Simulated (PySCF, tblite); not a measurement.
# C₅H₇FGeO: geometry, infrared bands and NMR shifts

Aim: predict the infrared bands and NMR shifts of C₅H₇FGeO (`O=C1[CH2][GeH2][CH]=C(F)C1`).

Programs: tblite 0.8.0 and PySCF 2.14.0, with density-fitted response routines of our own. Each step states its level of theory. These are calculated values for one molecule in the gas phase, unless marked as measured. Atoms are numbered from 0 throughout.

### 1 Starting geometry

15 atoms, charge 0, multiplicity 1; geometry from: force field or distance geometry start.

Bonds of the start (Å): O0–C1 1.23, C1–C2 1.49, C2–Ge3 1.96, Ge3–C4 1.91, C4–C5 1.33, C5–F6 1.37, C5–C7 1.51, C7–C1 1.53, C2–H8 1.11, C2–H9 1.12, Ge3–H10 1.56, Ge3–H11 1.54, C4–H12 1.09, C7–H13 1.11, C7–H14 1.11.

### 2 Relaxing the molecule with GFN2-xTB

The job: settings as JSON, then the geometry in Å.

```
{"job": {"kind": "relax", "xc": "GFN2-xTB", "basis": "xTB"}, "charge": 0, "multiplicity": 1}
O      0.249800    -2.519800    -0.791500
C      0.044000    -1.420100    -0.288800
C     -1.296800    -0.779500    -0.441000
Ge    -1.278100     1.094900     0.115600
C      0.567600     1.537600    -0.121300
C      1.500200     0.596200     0.038100
F      2.806300     0.905200    -0.215500
C      1.163900    -0.784100     0.537600
H     -1.586800    -0.803300    -1.515900
H     -2.069500    -1.333300     0.148000
H     -1.623000     1.158200     1.632000
H     -2.217400     1.972600    -0.731900
H      0.833000     2.527500    -0.480600
H      2.072600    -1.426200     0.497100
H      0.830000    -0.717700     1.596100
```

Run with:

```console
> OMP_NUM_THREADS=1 python probes_run.py task.json out
```

One launch serves the whole session: the jobs run in the order shown.

The program printed:

```text
step      E/eV     max force
  0    -678.72391    2.289
  1    -678.78950    2.493
  2    -678.85186    0.503
  3    -678.88228    0.446
  4    -678.91055    0.543
  5    -678.92290    0.334
  6    -678.93472    0.252
  7    -678.94221    0.319
  8    -678.94754    0.217
  9    -678.95092    0.131
 10    -678.95312    0.100
 11    -678.95427    0.085
 12    -678.95501    0.067
 13    -678.95574    0.099
 14    -678.95655    0.107
 15    -678.95728    0.078
 16    -678.95787    0.063
 17    -678.95837    0.061
 18    -678.95892    0.088
 19    -678.95952    0.088
 20    -678.96015    0.070
 21    -678.96088    0.085
 22    -678.96181    0.103
 23    -678.96303    0.155
 24    -678.96452    0.163
 25    -678.96618    0.115
 26    -678.96800    0.153
 27    -678.97016    0.208
 28    -678.97287    0.237
 29    -678.97615    0.234
 30    -678.97966    0.201
 31    -678.98285    0.125
 32    -678.98545    0.129
 33    -678.98719    0.185
 34    -678.98367    0.627
 35    -678.98926    0.114
 36    -678.99015    0.107
 37    -678.99376    0.129
 38    -678.99502    0.087
 39    -678.99723    0.081
 40    -678.99810    0.078
 41    -678.99983    0.093
 42    -679.00145    0.122
 43    -679.00305    0.112
 44    -679.00394    0.089
 45    -679.00445    0.085
 46    -679.00492    0.058
 47    -679.00548    0.085
 48    -679.00616    0.109
 49    -679.00707    0.157
 50    -679.00805    0.172
 51    -679.00939    0.146
 52    -679.01127    0.108
 53    -679.01350    0.130
 54    -679.01582    0.158
 55    -679.01781    0.235
 56    -679.01926    0.138
 57    -679.02087    0.105
 58    -679.02253    0.090
 59    -679.02395    0.097
 60    -679.02581    0.112
 61    -679.02822    0.109
 62    -679.03068    0.104
 63    -679.03292    0.112
 64    -679.03485    0.128
 65    -679.03655    0.158
 66    -679.03922    0.164
 67    -679.04310    0.166
 68    -679.05220    0.279
 69    -679.05732    0.225
 70    -679.06623    0.153
 71    -679.07215    0.173
 72    -679.07141    0.317
 73    -679.07605    0.527
 74    -679.08110    0.228
 75    -679.08594    0.160
 76    -679.09319    0.338
 77    -679.10033    0.372
 78    -679.10503    0.157
 79    -679.10698    0.192
 80    -679.10913    0.127
 81    -679.11217    0.113
 82    -679.11389    0.137
 83    -679.11550    0.094
 84    -679.11662    0.099
 85    -679.11791    0.115
 86    -679.11889    0.085
 87    -679.11965    0.084
 88    -679.12030    0.060
 89    -679.12086    0.078
 90    -679.12137    0.062
 91    -679.12184    0.065
 92    -679.12236    0.054
 93    -679.12284    0.052
 94    -679.12324    0.057
 95    -679.12353    0.047
 96    -679.12369    0.025
 97    -679.12378    0.027
 98    -679.12385    0.022
 99    -679.12391    0.013
100    -679.12396    0.013
101    -679.12399    0.013
102    -679.12402    0.012
103    -679.12404    0.010
```

Relaxation path: (not every step is listed)

| step | energy from step 0 (eV) | largest force (eV/Å) |
| --- | --- | --- |
| 0 | 0.0000 | 2.2893 |
| 1 | -0.0656 | 2.4928 |
| 2 | -0.1279 | 0.5025 |
| 3 | -0.1584 | 0.4459 |
| 4 | -0.1866 | 0.5426 |
| 5 | -0.1990 | 0.3340 |
| 6 | -0.2108 | 0.2522 |
| 7 | -0.2183 | 0.3193 |
| 8 | -0.2236 | 0.2170 |
| 17 | -0.2345 | 0.0609 |
| 26 | -0.2441 | 0.1529 |
| 35 | -0.2653 | 0.1143 |
| 44 | -0.2800 | 0.0893 |
| 53 | -0.2896 | 0.1301 |
| 62 | -0.3068 | 0.1043 |
| 71 | -0.3482 | 0.1728 |
| 80 | -0.3852 | 0.1266 |
| 89 | -0.3969 | 0.0779 |
| 98 | -0.3999 | 0.0221 |
| 99 | -0.4000 | 0.0132 |
| 100 | -0.4000 | 0.0127 |
| 101 | -0.4001 | 0.0130 |
| 102 | -0.4001 | 0.0120 |
| 103 | -0.4001 | 0.0104 |

Close pairs (by a distance rule), those that changed most:

| bond | before (Å) | after (Å) | change (Å) |
| --- | --- | --- | --- |
| Ge3–H10 | 1.556 | 1.505 | -0.051 |
| Ge3–H11 | 1.540 | 1.499 | -0.041 |
| C2–Ge3 | 1.955 | 1.991 | +0.036 |
| C2–H9 | 1.118 | 1.088 | -0.030 |
| C2–H8 | 1.114 | 1.087 | -0.026 |
| Ge3–C4 | 1.913 | 1.936 | +0.023 |
| O0–C1 | 1.227 | 1.206 | -0.021 |
| C7–H13 | 1.113 | 1.094 | -0.019 |

The end geometry stands in the next job.

### 3 Harmonic vibrations with GFN2-xTB

The job: settings as JSON, then the geometry in Å.

```
{"job": {"kind": "ir", "xc": "GFN2-xTB", "basis": "xTB"}, "charge": 0, "multiplicity": 1}
O     -0.005665    -1.754932    -1.652093
C     -0.055048    -1.265798    -0.551279
C     -1.320649    -0.839657     0.099297
Ge    -1.289649     1.119534    -0.254329
C      0.557313     1.530881     0.153363
C      1.427342     0.546088     0.324367
F      2.714784     0.841519     0.627123
C      1.207014    -0.931947     0.227115
H     -2.177824    -1.334032    -0.350955
H     -1.308572    -1.009052     1.173937
H     -2.242651     1.852722     0.650750
H     -1.646987     1.434403    -1.675478
H      0.911048     2.545613     0.257931
H      2.068180    -1.370566    -0.285509
H      1.156951    -1.356785     1.233846
```

The program printed:

```text
mode    cm-1     km/mol
  1      63.1      4.13
  2      81.4      3.28
  3     166.7      0.25
  4     240.5      6.08
  5     337.2     11.06
  6     345.1     13.14
  7     410.0      4.06
  8     428.4     33.47
  9     456.3      6.77
 10     511.7     15.64
 11     530.9     25.52
 12     570.2     14.50
 13     616.8     58.72
 14     675.9    113.86
 15     728.8     35.75
 16     799.6     32.66
 17     802.9     90.80
 18     827.3    205.36
 19     877.8     16.96
 20     911.1     29.66
 21     938.7      8.13
 22    1042.2      4.92
 23    1062.9    111.98
 24    1102.8    104.13
 25    1114.8      7.95
 26    1189.9    137.25
 27    1206.6      3.75
 28    1289.9     87.95
 29    1417.6      5.68
 30    1434.2     23.07
 31    1677.0    197.29
 32    1754.5    372.57
 33    1963.2    268.89
 34    2032.4    408.07
 35    2948.9      8.33
 36    2979.1      4.30
 37    2990.8     16.11
 38    3014.6     11.55
 39    3072.5      9.70
```

The strongest bands and the atoms that carry them (share of the mass-weighted mode):

| cm⁻¹ | km/mol | atoms |
| --- | --- | --- |
| 676 | 113.9 | C1 30 %, C2 15 %, H10 12 %, C4 12 % |
| 827 | 205.4 | H11 47 %, H10 46 % |
| 1063 | 112.0 | C5 33 %, H12 21 %, F6 17 %, H9 10 % |
| 1190 | 137.2 | C1 50 %, H13 15 %, H8 10 % |
| 1677 | 197.3 | C5 57 %, C4 39 % |
| 1754 | 372.6 | C1 61 %, O0 37 % |
| 1963 | 268.9 | H10 82 %, H11 17 % |
| 2032 | 408.1 | H11 82 %, H10 17 % |

### 4 Shielding tensors: PBE0/pcSseg-1

The job, as its differences from that of step 3:

```diff
@@ -1,2 +1,2 @@
-{"job": {"kind": "ir", "xc": "GFN2-xTB", "basis": "xTB"}, "charge": 0, "multiplicity": 1}
+{"job": {"kind": "nmr", "xc": "PBE0", "basis": "pcSseg-1"}, "charge": 0, "multiplicity": 1}
 O     -0.005665    -1.754932    -1.652093
```

With the program's defaults for keys left out, this is: GIAO PBE0/pcSseg-1 NMR shielding, non-relativistic, gas phase.

The program printed:

```text
coarse grid: 61104 points
cycle   1  E = -2445.6607049449  dE =  6.237e-01  |g| = 1.247e+00  |ddm| = 3.736e+00
cycle   2  E = -2445.1455362713  dE =  5.152e-01  |g| = 2.025e+00  |ddm| = 2.859e+00
cycle   3  E = -2445.8336520872  dE = -6.881e-01  |g| = 4.367e-01  |ddm| = 2.402e+00
cycle   4  E = -2445.8674169079  dE = -3.376e-02  |g| = 9.366e-02  |ddm| = 3.666e-01
cycle   5  E = -2445.8685847644  dE = -1.168e-03  |g| = 2.319e-02  |ddm| = 7.014e-02
cycle   6  E = -2445.8686839668  dE = -9.920e-05  |g| = 9.493e-03  |ddm| = 2.234e-02
cycle   7  E = -2445.8687012498  dE = -1.728e-05  |g| = 2.489e-03  |ddm| = 8.667e-03
cycle   8  E = -2445.8687025135  dE = -1.264e-06  |g| = 8.860e-04  |ddm| = 2.445e-03
final grid: 129496 points
cycle   9  E = -2445.8687300146  dE =  3.589e-07  |g| = 1.704e-03  |ddm| = 2.530e-03
cycle  10  E = -2445.8687284426  dE =  1.572e-06  |g| = 3.320e-03  |ddm| = 3.898e-03
cycle  11  E = -2445.8687305908  dE = -2.148e-06  |g| = 2.008e-04  |ddm| = 2.591e-03
cycle  12  E = -2445.8687305991  dE = -8.290e-09  |g| = 3.089e-05  |ddm| = 1.683e-04
cycle  13  E = -2445.8687305992  dE = -1.851e-10  |g| = 6.662e-06  |ddm| = 3.168e-05
converged SCF energy = -2445.8687305992

GIAO shielding tensors (ppm)
atom      isotropic    diamagn.    paramagn.     s11        s22        s33       span
  0 O     -324.111     398.465    -722.576   -884.639   -399.804    312.111   1196.750
  1 C      -16.990     249.245    -266.235   -112.752    -39.689    101.471    214.223
  2 C      154.596     255.906    -101.310    129.383    144.768    189.637     60.254
  3 Ge    1470.717    2753.991   -1283.274   1415.098   1459.417   1537.637    122.539
  4 C       90.941     261.626    -170.685      0.427    101.609    170.787    170.360
  5 C       10.187     251.509    -241.322   -102.908     60.595     72.874    175.782
  6 F      208.762     475.136    -266.374     95.039    256.867    274.379    179.341
  7 C      137.577     254.891    -117.314    118.376    132.735    161.620     43.244
  8 H       29.255      30.341      -1.086     25.607     26.544     35.616     10.009
  9 H       29.203      31.395      -2.192     25.610     27.511     34.487      8.876
 10 H       27.165      28.408      -1.243     21.014     21.330     39.151     18.138
 11 H       27.332      28.639      -1.307     21.167     21.383     39.445     18.278
 12 H       26.343      30.242      -3.898     23.181     27.404     28.444      5.263
 13 H       28.684      29.925      -1.241     25.200     28.052     32.799      7.600
 14 H       28.204      29.980      -1.776     25.341     27.466     31.805      6.464
```

Wall time 38 s (1 thread of Arm Neoverse V1, shared host); peak memory 1 GiB.

The references, computed at this level on geometries of the same kind, shield at (ppm): ¹H TMS 31.72, ¹³C TMS 186.9, ¹⁹F CFCl3 170.9, ¹⁷O H2O 336.1, ⁷³Ge GeMe4 1331. Their shielding less the atom's gives the shift. The references are single molecules in the gas phase, so shifts against H2O, NH3, PH3, H3PO4 or CFCl3 are not on the usual liquid scales and can be off by tens of ppm. Atoms listed in one row are averaged.

| atoms | environment | σ (ppm) | δ (ppm) |
| --- | --- | --- | --- |
| C1 | ketone carbonyl carbon | -17.0 | 203.9 |
| C5 | fully substituted alkene carbon | 10.2 | 176.7 |
| C4 | alkene CH | 90.9 | 96.0 |
| C7 | sp3 CH2 α to a carbonyl | 137.6 | 49.3 |
| C2 | sp3 CH2 bonded to Ge, α to a carbonyl | 154.6 | 32.3 |
| H12 | hydrogen on an alkene CH | 26.34 | 5.37 |
| H10, H11 | hydrogen on a germanium bonded to 2 C, in a 6-membered ring | 27.25 | 4.47 |
| H13, H14 | hydrogen on an sp3 CH2 α to a carbonyl | 28.44 | 3.27 |
| H8, H9 | hydrogen on an sp3 CH2 bonded to Ge, α to a carbonyl | 29.23 | 2.49 |
| O0 | ketone oxygen | -324.1 | 660.2 |
| Ge3 | germanium bonded to 2 C, 2 H, in a 6-membered ring | 1471 | -140 |
| F6 | vinylic fluorine | 208.8 | -37.8 |

The run also stored atomic charges by several schemes (e):

| atoms | Mulliken | IAO | Hirshfeld | ESP fit |
| --- | --- | --- | --- | --- |
| O0 | -0.34 | -0.41 | -0.24 | -0.50 |
| C1 | 0.16 | 0.39 | 0.16 | 0.69 |
| C2 | -0.43 | -0.55 | -0.16 | -0.68 |
| Ge3 | 0.51 | 0.68 | 0.36 | 0.59 |
| C4 | -0.45 | -0.48 | -0.18 | -0.66 |
| C5 | 0.24 | 0.32 | 0.10 | 0.47 |
| F6 | -0.28 | -0.27 | -0.08 | -0.22 |
| C7 | -0.20 | -0.35 | -0.09 | -0.48 |

Mayer bond orders: O0–C1 2.01, C1–C2 0.99, C2–Ge3 0.89, Ge3–C4 0.87, C4–C5 1.84, C5–F6 0.92, C5–C7 1.05, C7–C1 0.94.

Ring of atoms C1, C2, Ge3, C4, C5, C7: NICS(0) -2.7, NICS(1) -2.1, NICS(1)zz 2.5 ppm (means of both faces; NICS(1) differs between them: -3.3 and -1.0).

### 5 Summary of results

| quantity | value |
| --- | --- |
| strongest single infrared mode (GFN2-xTB) | 2032 cm⁻¹, 408 km/mol |
| zero-point energy (GFN2-xTB) | 63.8 kcal/mol |
| ¹³C shifts against TMS (PBE0/pcSseg-1) | 203.9, 176.7, 96.0, 49.3, 32.3 ppm |
| ¹H shifts against TMS (PBE0/pcSseg-1, means over atoms taken as alike) | 5.37, 4.47, 3.27, 2.49 ppm |
| ¹⁷O shifts against H2O (PBE0/pcSseg-1) | 660.2 ppm |
| ⁷³Ge shifts against GeMe4 (PBE0/pcSseg-1) | -140 ppm |
| ¹⁹F shifts against CFCl3 (PBE0/pcSseg-1) | -37.8 ppm |

**Reading.** Over 103 steps the energy fell by 0.400 eV; of the close pairs, Ge3–H10 changed most, 1.556 to 1.505 Å. No mode is imaginary among the 39: a minimum at this level. The strongest single mode, at 2032 cm⁻¹, moves mainly H11. GFN2-xTB is a fitted tight-binding method: band positions and strengths are rough. Its intensities can rank the bands wrongly. The most deshielded carbon is C1 (ketone carbonyl carbon), at 203.9 ppm: low-lying n→π* states of the double bond to the heteroatom give a large paramagnetic term (-266 ppm). H12 (hydrogen on an alkene CH) lies farthest downfield among hydrogen, at 5.37 ppm; attached to an sp2 carbon and in the plane of the double bond. At PBE0/pcSseg-1: The largest span, 1197 ppm, is at O0, where the paramagnetic term is -723 ppm. Spin-orbit coupling is left out, which matters for shieldings and couplings at and beside the heavy atoms.
